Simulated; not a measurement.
# interstitial Li in Mg: molecular dynamics

Purpose: to see whether the interstitial stays in its void or moves on. The start is relaxed first. Runs: 250 steps of 1 fs under a Langevin thermostat at 600 K; 300 steps of 1.5 fs at constant energy, with velocities drawn for 840 K. The host cell (hcp) has 12 atoms; the extra atom is the last.

Program: an electronic-structure code. Level of theory: DFT PBE+D3(BJ), plane waves, PAW, scalar-relativistic, no spin polarisation. These are calculated values, not measurements.

## Step 1: The starting structure

The cell holds 13 atoms (LiMg12): a = 6.420 Å, b = 9.630 Å, c = 5.213 Å, α = 90.00°, β = 90.00°, γ = 120.00°.

Coordinates:

```
CELL_PARAMETERS angstrom
6.42000 0.00000 0.00000
-4.81500 8.33982 0.00000
0.00000 0.00000 5.21304
ATOMIC_POSITIONS crystal
Mg 0.00000 0.00000 0.00000
Mg 0.16667 0.22222 0.50000
Mg 0.00000 0.33333 0.00000
Mg 0.16667 0.55556 0.50000
Mg 0.00000 0.66667 0.00000
Mg 0.16667 0.88889 0.50000
Mg 0.50000 0.00000 0.00000
Mg 0.66667 0.22222 0.50000
Mg 0.50000 0.33333 0.00000
Mg 0.66667 0.55556 0.50000
Mg 0.50000 0.66667 0.00000
Mg 0.66667 0.88889 0.50000
Li 0.84228 0.78297 0.25560
```

## Step 2: Preparing the start

input.yaml

```yaml
accuracy: low
crystal:
  lattice:
    - [6.42, 0.0, 0.0]
    - [-4.815, 8.339825, 0.0]
    - [0.0, 0.0, 5.21304]
  atoms:
    - { symbol: Mg, position: [0.0, 0.0, 0.0] }
    - { symbol: Mg, position: [0.1666667, 0.2222222, 0.5] }
    - { symbol: Mg, position: [0.0, 0.3333333, 0.0] }
    - { symbol: Mg, position: [0.1666667, 0.5555556, 0.5] }
    - { symbol: Mg, position: [0.0, 0.6666667, 0.0] }
    - { symbol: Mg, position: [0.1666667, 0.8888889, 0.5] }
    - { symbol: Mg, position: [0.5, 0.0, 0.0] }
    - { symbol: Mg, position: [0.6666667, 0.2222222, 0.5] }
    - { symbol: Mg, position: [0.5, 0.3333333, 0.0] }
    - { symbol: Mg, position: [0.6666667, 0.5555556, 0.5] }
    - { symbol: Mg, position: [0.5, 0.6666667, 0.0] }
    - { symbol: Mg, position: [0.6666667, 0.8888889, 0.5] }
    - { symbol: Li, position: [0.842277, 0.7829745, 0.255598] }
basis:
  ecutwfc: 420.0
kpoints:
  mp_grid: { grid: [3, 2, 3] }
hamiltonian:
  xc: pbe
  dispersion: d3bj
scf:
  occupations: { method: fermi_dirac, width: 0.05 }
  lower_state_search: "off"
relax:
  f_tol: 0.08
  max_steps: 25
  adjacent_minimum: "off"
```

On the command line:

```sh
> dft run input.yaml --threads 2 --pin off --max-ram 5120MiB --backend cpu --events-out ev --progress --plain --runs-dir out
```

The log of the run (excerpt; [...] marks lines left out):

```text
Warning: RAYON_NUM_THREADS=2 ignored (pool sized by the plan → 2); use --threads N
[...]
Pseudopotentials: kind: paw
Pseudopotential: Mg, paw, valence charge 10, recommended cutoff 420 eV (normal), Mg.paw
Pseudopotential: Li, paw, valence charge 3, recommended cutoff 420 eV (normal), Li.paw
Functional definition: PBE
[...]
Crystal: 13 atoms, lattice volume = 279.115 Å³
Basis set: ecut = 420 eV, 5487 PW (Γ), exchange–correlation on 90×144×72 points (8 copies of the dense FFT grid, shifted against one another)
Bands: 75, of which v1, the nominal top of the filled ones, is band 62 counted from 1 (61 counted from 0)
Symmetry: 1 space group operations
Space group: P1 (ITA 1), of the structure as read, at distance tolerance 6.5e-5 Å
[...]
relax step   1: F+E_penalty+E_count = -23291.27694974 eV  Δ(F+E_penalty+E_count) = +0.000e0 eV  max|allowed force component| = 1.152e0 eV/Å  Δτ_max = 0.0000 Å  (6 SCF iters, dr2 threshold 1.00e-4 eV, accepted)
[...]
relax step   3: F+E_penalty+E_count = -23292.26609860 eV  Δ(F+E_penalty+E_count) = -1.510e-1 eV  max|allowed force component| = 9.676e-2 eV/Å  Δτ_max = 0.1488 Å  (5 SCF iters, dr2 threshold 1.01e-5 eV, accepted)
[...]
relax step   4: F+E_penalty+E_count = -23292.28752385 eV  Δ(F+E_penalty+E_count) = -2.143e-2 eV  max|allowed force component| = 8.155e-2 eV/Å  Δτ_max = 0.2000 Å  (7 SCF iters, accepted)
[...]
SCF iter   6: F=—  HF=-23292.328440 eV  |F-HF|=—  |Δ(HF+E_count)|=   2.35e-7  Δρ=4.92e-6  dr2=1.00e-7  ethr=8.13e-11  ⟨swp⟩=3.0  Hψ=3306  notcnv=0
```

## Step 3: The output, continued: start relaxed

Output, continued:

```text
SCF iter   7: F=-23292.328440 eV  HF=-23292.328440 eV  |F-HF|=1.74e-9  |Δ(HF+E_count)|=   1.07e-8  Δρ=1.26e-6  dr2=6.17e-9  ethr=8.13e-11  ⟨swp⟩=4.0  Hψ=2115  notcnv=0
SCF 5 converged in 7 iterations: F = -23292.328440 eV  dr2 = 6.17e-9
relax step   5: F+E_penalty+E_count = -23292.32844014 eV  Δ(F+E_penalty+E_count) = -4.092e-2 eV  max|allowed force component| = 1.816e-1 eV/Å  Δτ_max = 0.2000 Å  (7 SCF iters, accepted)
SCF iter   1: F=—  HF=-23292.374361 eV  |F-HF|=—  |Δ(HF+E_count)|=         —  Δρ=2.43e-3  dr2=5.73e-2  ethr=3.80e-4  ⟨swp⟩=5.9  Hψ=1844  notcnv=0  defer=20
preconditioner: auto → Kerker (q_TF=auto, 2.380 Å⁻¹)  [metal: Δε(μ)=0.062 eV  Ē_g=5.002 eV  σ=0.050 eV  W_gap=0.28  n_scr=64 (ndim 8)  ℏωp=11.1 eV  f_vac=0.000  D(μ)=7.77/eV (n_scr^D=44)]
SCF iter   2: F=—  HF=-23292.369652 eV  |F-HF|=—  |Δ(HF+E_count)|=   4.71e-3  Δρ=1.68e-3  dr2=2.85e-2  ethr=4.66e-5  ⟨swp⟩=1.0  Hψ=870  notcnv=0  defer=22
SCF iter   3: F=—  HF=-23292.364859 eV  |F-HF|=—  |Δ(HF+E_count)|=   4.79e-3  Δρ=2.17e-4  dr2=2.59e-4  ethr=2.32e-5  ⟨swp⟩=2.0  Hψ=847  notcnv=0  defer=22
SCF iter   4: F=—  HF=-23292.364816 eV  |F-HF|=—  |Δ(HF+E_count)|=   4.29e-5  Δρ=7.94e-5  dr2=2.79e-5  ethr=2.10e-7  ⟨swp⟩=2.0  Hψ=834  notcnv=0  defer=22
SCF iter   5: F=-23292.364813 eV  HF=-23292.364814 eV  |F-HF|=7.85e-7  |Δ(HF+E_count)|=   2.33e-6  Δρ=1.42e-5  dr2=1.29e-6  ethr=1.90e-8  ⟨swp⟩=4.0  Hψ=2156  notcnv=0
SCF 6 converged in 5 iterations: F = -23292.364813 eV  dr2 = 1.29e-6
relax step   6: F+E_penalty+E_count = -23292.36481289 eV  Δ(F+E_penalty+E_count) = -3.637e-2 eV  max|allowed force component| = 1.406e-1 eV/Å  Δτ_max = 0.1948 Å  (5 SCF iters, dr2 threshold 2.34e-5 eV, accepted)
SCF iter   1: F=—  HF=-23292.396678 eV  |F-HF|=—  |Δ(HF+E_count)|=         —  Δρ=2.34e-3  dr2=4.78e-2  ethr=4.33e-4  ⟨swp⟩=5.4  Hψ=1736  notcnv=0  defer=24
preconditioner: auto → Kerker (q_TF=auto, 2.380 Å⁻¹)  [metal: Δε(μ)=0.075 eV  Ē_g=5.004 eV  σ=0.050 eV  W_gap=0.33  n_scr=64 (ndim 8)  ℏωp=11.1 eV  f_vac=0.000  D(μ)=7.47/eV (n_scr^D=44)]
SCF iter   2: F=—  HF=-23292.392743 eV  |F-HF|=—  |Δ(HF+E_count)|=   3.93e-3  Δρ=1.60e-3  dr2=2.26e-2  ethr=3.88e-5  ⟨swp⟩=1.0  Hψ=870  notcnv=0  defer=27
SCF iter   3: F=—  HF=-23292.388797 eV  |F-HF|=—  |Δ(HF+E_count)|=   3.95e-3  Δρ=2.10e-4  dr2=2.41e-4  ethr=1.84e-5  ⟨swp⟩=2.0  Hψ=823  notcnv=0  defer=27
SCF iter   4: F=—  HF=-23292.388729 eV  |F-HF|=—  |Δ(HF+E_count)|=   6.80e-5  Δρ=7.47e-5  dr2=2.73e-5  ethr=1.96e-7  ⟨swp⟩=2.0  Hψ=877  notcnv=0  defer=27
SCF iter   5: F=-23292.388725 eV  HF=-23292.388726 eV  |F-HF|=7.10e-7  |Δ(HF+E_count)|=   2.91e-6  Δρ=1.45e-5  dr2=1.11e-6  ethr=9.63e-9  ⟨swp⟩=4.0  Hψ=2158  notcnv=0
SCF 7 converged in 5 iterations: F = -23292.388725 eV  dr2 = 1.11e-6
relax step   7: F+E_penalty+E_count = -23292.38872514 eV  Δ(F+E_penalty+E_count) = -2.391e-2 eV  max|allowed force component| = 7.868e-2 eV/Å  Δτ_max = 0.1907 Å  (5 SCF iters, dr2 threshold 1.18e-5 eV, accepted)
iter 1 solved again at ethr=9.28e-10 eV; its pass at ethr=3.10e-3 eV (dr2=1.14e-6 eV) is discarded
SCF iter   1: F=—  HF=-23292.388727 eV  |F-HF|=—  |Δ(HF+E_count)|=         —  Δρ=1.46e-5  dr2=1.14e-6  ethr=9.28e-10  ⟨swp⟩=1.2  Hψ=1823  notcnv=0  defer=39
preconditioner: auto → Kerker (q_TF=auto, 2.380 Å⁻¹)  [metal: Δε(μ)=0.069 eV  Ē_g=5.004 eV  σ=0.050 eV  W_gap=0.30  n_scr=64 (ndim 8)  ℏωp=11.1 eV  f_vac=0.000  D(μ)=7.57/eV (n_scr^D=44)]
SCF iter   2: F=—  HF=-23292.388726 eV  |F-HF|=—  |Δ(HF+E_count)|=   1.52e-6  Δρ=9.21e-6  dr2=5.26e-7  ethr=9.28e-10  ⟨swp⟩=2.0  Hψ=1268  notcnv=0  defer=39
SCF iter   3: F=-23292.388726 eV  HF=-23292.388726 eV  |F-HF|=2.09e-8  |Δ(HF+E_count)|=   9.25e-8  Δρ=2.74e-6  dr2=4.45e-8  ethr=8.13e-11  ⟨swp⟩=3.0  Hψ=2246  notcnv=0
SCF 8 converged in 3 iterations: F = -23292.388726 eV  dr2 = 4.45e-8
relax step   8: F+E_penalty+E_count = -23292.38872555 eV  Δ(F+E_penalty+E_count) = -4.016e-7 eV  max|allowed force component| = 7.866e-2 eV/Å  Δτ_max = 0.0000 Å  (3 SCF iters, accepted)
SCF iter   1: F=—  HF=-23292.402008 eV  |F-HF|=—  |Δ(HF+E_count)|=         —  Δρ=1.02e-3  dr2=1.13e-2  ethr=8.61e-5  ⟨swp⟩=5.5  Hψ=1712  notcnv=0  defer=39
preconditioner: auto → Kerker (q_TF=auto, 2.380 Å⁻¹)  [metal: Δε(μ)=0.071 eV  Ē_g=5.005 eV  σ=0.050 eV  W_gap=0.32  n_scr=64 (ndim 8)  ℏωp=11.1 eV  f_vac=0.000  D(μ)=7.33/eV (n_scr^D=44)]
SCF iter   2: F=—  HF=-23292.401313 eV  |F-HF|=—  |Δ(HF+E_count)|=   6.95e-4  Δρ=6.91e-4  dr2=4.97e-3  ethr=9.15e-6  ⟨swp⟩=1.0  Hψ=870  notcnv=0  defer=39
SCF iter   3: F=—  HF=-23292.400683 eV  |F-HF|=—  |Δ(HF+E_count)|=   6.31e-4  Δρ=9.12e-5  dr2=4.91e-5  ethr=4.04e-6  ⟨swp⟩=2.0  Hψ=817  notcnv=0  defer=39
SCF iter   4: F=—  HF=-23292.400660 eV  |F-HF|=—  |Δ(HF+E_count)|=   2.26e-5  Δρ=2.81e-5  dr2=3.31e-6  ethr=4.00e-8  ⟨swp⟩=2.0  Hψ=991  notcnv=0  defer=39
SCF iter   5: F=—  HF=-23292.400660 eV  |F-HF|=—  |Δ(HF+E_count)|=   3.24e-7  Δρ=6.74e-6  dr2=3.02e-7  ethr=2.69e-9  ⟨swp⟩=2.0  Hψ=1307  notcnv=0  defer=39
SCF iter   6: F=-23292.400660 eV  HF=-23292.400660 eV  |F-HF|=5.39e-9  |Δ(HF+E_count)|=   6.22e-8  Δρ=1.80e-6  dr2=1.23e-8  ethr=8.13e-11  ⟨swp⟩=4.0  Hψ=2160  notcnv=0
SCF 9 converged in 6 iterations: F = -23292.400660 eV  dr2 = 1.23e-8
relax step   9: F+E_penalty+E_count = -23292.40065977 eV  Δ(F+E_penalty+E_count) = -1.193e-2 eV  max|allowed force component| = 4.769e-2 eV/Å  Δτ_max = 0.0708 Å  (6 SCF iters, accepted)
SCF converged after 6 iterations
Free energy (F): -23292.400660 eV
Harris-Foulkes:  -23292.400660 eV  (|F-HF|=5.39e-9)
Internal energy: -23292.338804 eV  (E = F + TS)
E sigma→0 (E₀):  -23292.369732 eV
Entropy (-TS):   -0.061856 eV (-4.758 meV/atom)
Fermi energy:    5.739285 eV
--- Per-component energies (eV) ---
  E_band       = -4347.417101
  E_kinetic    = 924.988395
  E_local      = -19565.741566  (includes V_loc(G=0)·N_el)
  E_nonlocal   = 1115.645769
  E_hartree    = 6991.328725
  E_xc         = -353.779311
  E_vxc        = -456.493430  (∫ρ·V_xc dr)
  E_paw        = -3529.790210  (= ΣΔE_a)
  E_vpaw       = -348.473749  (= ΣTr[D̂ρ^β])
  E_aug_tail   = -0.000022  (compensation charges beyond the density's cutoff)
  E_ewald      = -8871.209863
  E_disp       = -3.780721  (pairwise vdW)
  E_smearing   = -0.061856  (= −TS)
  E_closure    = 0.000000  (closes the sum)
  Σ components = -23292.400660   (vs F -23292.400660, Δ=0.00e0)
--- Forces (eV/Å), atoms counted from 1 ---
  atom   1  Mg    -0.01652955    -0.00038770     0.00607347
  atom   2  Mg    -0.00782976     0.00501608    -0.00784253
  atom   3  Mg    -0.01522064    -0.00612226    -0.00384297
  atom   4  Mg     0.00603064    -0.00622661     0.01613789
  atom   5  Mg     0.01986024     0.00944581     0.01356678
  atom   6  Mg     0.04768811     0.00582129     0.00384959
  atom   7  Mg    -0.00337007     0.01361100    -0.00608257
  atom   8  Mg     0.00399043    -0.02090125    -0.00969631
  atom   9  Mg     0.00668468     0.00522370     0.00510487
  atom  10  Mg    -0.01274783    -0.01672842    -0.03182277
  atom  11  Mg    -0.01998628    -0.00352145    -0.00727181
  atom  12  Mg    -0.02318175     0.02035095     0.00737817
  atom  13  Li     0.01460989    -0.00557756     0.01446206
  max |Σ_I F_I| component: 1.39e-5 eV/Å
--- Relaxed structure (9 steps of the walk, 9 accepted, 0 SCFs on fresh bases) ---
  F+E_penalty+E_count = -23292.40065977 eV   max|allowed force component| = 4.769e-2 eV/Å
  atoms:
    - { symbol: Mg, position: [-0.027360155062056416, 0.011995624360524737, 0.0008059743584914193] }
    - { symbol: Mg, position: [0.14109937673495368, 0.21137991903424116, 0.4810309832439057] }
    - { symbol: Mg, position: [0.011294022755757305, 0.33669208119588506, -0.019049556981249677] }
    - { symbol: Mg, position: [0.15693858229304092, 0.5794789446676928, 0.4248984110497818] }
    - { symbol: Mg, position: [-0.03576075417374591, 0.6318585798319183, -0.11442384644990065] }
    - { symbol: Mg, position: [0.24772216316748624, 0.9511725209723185, 0.616026595350175] }
    - { symbol: Mg, position: [0.474696058543294, -0.0170190263170769, 0.08935839643308478] }
    - { symbol: Mg, position: [0.6978213674442431, 0.2506172682082555, 0.49983136770981235] }
    - { symbol: Mg, position: [0.48008560081754614, 0.3107082865589677, -0.010507848335728572] }
    - { symbol: Mg, position: [0.5822680944263703, 0.5205738350492994, 0.48637960575563655] }
    - { symbol: Mg, position: [0.5002506741757177, 0.6654871072211269, -0.015507401535058703] }
    - { symbol: Mg, position: [0.6655055960236369, 0.8860079967741527, 0.526869222368525] }
    - { symbol: Li, position: [0.947716572853756, 0.7773547624426945, 0.28988609703252466] }
```

It took 60 s on 2 threads of Arm Neoverse V1, shared host; peak memory 0.66 GiB.

Step by step:

```csv
step,energy from step 1 (eV/cell),largest force component (eV/Å)
1,0.0000,1.1523
2,-0.8382,0.4017
3,-0.9891,0.0968
4,-1.0106,0.0816
5,-1.0515,0.1816
6,-1.0879,0.1406
7,-1.1118,0.0787
8,-1.1118,0.0787
9,-1.1237,0.0477
```

Step 1 is the start. Step 8 solves the same geometry again.

Largest move: Mg6, 0.83 Å.

## Step 4: Run 1

250 steps of 1 fs under a Langevin thermostat at 600 K, from the relaxed start.

input.yaml

```yaml
accuracy: low
crystal:
  lattice:
    - [6.42, 0.0, 0.0]
    - [-4.815, 8.339825, 0.0]
    - [0.0, 0.0, 5.21304]
  atoms:
    - { symbol: Mg, position: [-0.02736016, 0.01199562, 0.00080597] }
    - { symbol: Mg, position: [0.14109938, 0.21137992, 0.48103098] }
    - { symbol: Mg, position: [0.01129402, 0.33669208, -0.01904956] }
    - { symbol: Mg, position: [0.15693858, 0.57947894, 0.42489841] }
    - { symbol: Mg, position: [-0.03576075, 0.63185858, -0.11442385] }
    - { symbol: Mg, position: [0.24772216, 0.95117252, 0.6160266] }
    - { symbol: Mg, position: [0.47469606, -0.01701903, 0.0893584] }
    - { symbol: Mg, position: [0.69782137, 0.25061727, 0.49983137] }
    - { symbol: Mg, position: [0.4800856, 0.31070829, -0.01050785] }
    - { symbol: Mg, position: [0.58226809, 0.52057384, 0.48637961] }
    - { symbol: Mg, position: [0.50025067, 0.66548711, -0.0155074] }
    - { symbol: Mg, position: [0.6655056, 0.886008, 0.52686922] }
    - { symbol: Li, position: [0.94771657, 0.77735476, 0.2898861] }
basis:
  ecutwfc: 420.0
kpoints:
  mp_grid: { grid: [3, 2, 3] }
hamiltonian:
  xc: pbe
  dispersion: d3bj
scf:
  occupations: { method: fermi_dirac, width: 0.05 }
  lower_state_search: "off"
md:
  timestep: 1
  n_steps: 250
  ensemble: nvt_langevin
  temperature: 600.0
  initial_velocities: maxwell_boltzmann
  seed: 531483
  friction: 0.01
```

On the command line:

```sh
> dft run input.yaml --threads 2 --pin off --max-ram 5120MiB --backend cpu --events-out ev --progress --plain --runs-dir out
```

The log of the run (excerpt; [...] marks lines left out):

```text
Warning: md: disabling space-group detection — thermal motion breaks the input geometry's symmetry, so no spatial operation reduces the k-mesh or symmetrises the density; time reversal is kept, so that k and −k are solved as one point where they differ and the mesh holds both, and exact [...]
Warning: RAYON_NUM_THREADS=2 ignored (pool sized by the plan → 2); use --threads N
[...]
[... 3 set-up lines as earlier in the session ...]
[...]
md step    11: t =    11.00 fs  T =   416.9 K  F+E_penalty+E_count = -23292.28116571 eV  E_kin = 0.700556 eV  (4 SCF iters)
[...]
md step    22: t =    22.00 fs  T =   327.1 K  F+E_penalty+E_count = -23292.11226724 eV  E_kin = 0.549670 eV  (4 SCF iters)
[...]
md step    33: t =    33.00 fs  T =   224.1 K  F+E_penalty+E_count = -23291.94446243 eV  E_kin = 0.376620 eV  (4 SCF iters)
[...]
md step    42: t =    42.00 fs  T =   229.4 K  F+E_penalty+E_count = -23291.89433620 eV  E_kin = 0.385489 eV  (4 SCF iters)
md step    43: t =    43.00 fs  T =   272.8 K  F+E_penalty+E_count = -23291.89642816 eV  E_kin = 0.458328 eV  (4 SCF iters)
```

## Step 5: The log goes on: dynamics from the start

The log, continued (excerpt; [...] marks lines left out):

```text
md step    44: t =    44.00 fs  T =   282.1 K  F+E_penalty+E_count = -23291.89877642 eV  E_kin = 0.474096 eV  (4 SCF iters)
[...]
md step    66: t =    66.00 fs  T =   381.1 K  F+E_penalty+E_count = -23291.94225548 eV  E_kin = 0.640382 eV  (4 SCF iters)
[...]
md step    88: t =    88.00 fs  T =   495.7 K  F+E_penalty+E_count = -23291.95385471 eV  E_kin = 0.832954 eV  (4 SCF iters)
[...]
  atom   3  Mg     0.44793291     0.09904187     0.80409298
  atom   4  Mg    -1.22470150     0.12876894     0.49345479
  atom   5  Mg    -0.15639934    -0.11995532    -0.27194052
  atom   6  Mg    -0.02438107    -0.58727226     1.58694804
  atom   7  Mg     0.54958902    -0.45119734    -1.40141209
  atom   8  Mg    -0.30001273     0.24846589    -0.53936855
[...]
--- MD trajectory: 250 steps, t = 0.0 → 250.0 fs ---
  final state: T = 488.5 K   F+E_penalty+E_count = -23291.10465540 eV   E_kin = 0.820889 eV
```

Run time: 25 min. Hardware: 2 threads of Arm Neoverse V1, shared host; peak memory 0.86 GiB.

## Step 6: Frames and traces

The trajectory, every 18 steps (energies from step 0); msd is the mean square displacement from the start, the centre of mass held:

```csv
time (fs),T (K),potential energy change (meV/atom),msd Mg (Å²),msd Li (Å²)
0.0,554,0.0,0.000,0.000
18.0,313,17.6,0.013,0.033
36.0,234,37.6,0.034,0.073
54.0,367,38.7,0.044,0.086
72.0,481,33.3,0.045,0.075
90.0,486,35.6,0.051,0.032
108.0,416,46.7,0.062,0.039
126.0,647,46.3,0.081,0.074
144.0,421,62.2,0.105,0.139
162.0,452,62.3,0.109,0.160
180.0,558,50.6,0.096,0.162
198.0,778,40.3,0.083,0.100
216.0,725,55.0,0.095,0.046
234.0,445,79.5,0.112,0.012
250.0,489,99.7,0.127,0.041
```

time (fs), T (K) and a bar:
```
      0.0        554 ##################
     11.0        417 ###########
     22.0        327 ######
     33.0        224 
     43.0        273 ###
     54.0        367 ########
     65.0        365 ########
     76.0        455 #############
     87.0        468 ##############
     98.0        376 ########
    109.0        408 ##########
    120.0        606 #####################
    130.0        573 ###################
    141.0        429 ###########
    152.0        462 #############
    163.0        448 #############
    174.0        456 #############
    185.0        562 ###################
    196.0        675 #########################
    207.0        760 ##############################
    217.0        708 ###########################
    228.0        541 ##################
    239.0        468 ##############
    250.0        489 ###############
```

Pair distribution over the second half of the run:

```csv
r (Å),g Mg–Li
0.68,0.00
0.84,0.00
1.00,0.00
1.16,0.00
1.32,0.00
1.48,0.00
1.64,0.00
1.80,0.00
1.96,0.00
2.12,0.00
2.28,0.42
2.44,1.96
```

Maxima of the velocity power spectrum (cm⁻¹, relative height; resolution about 270 cm⁻¹): 170 (100).

(Part 1 of 2 ends here.)
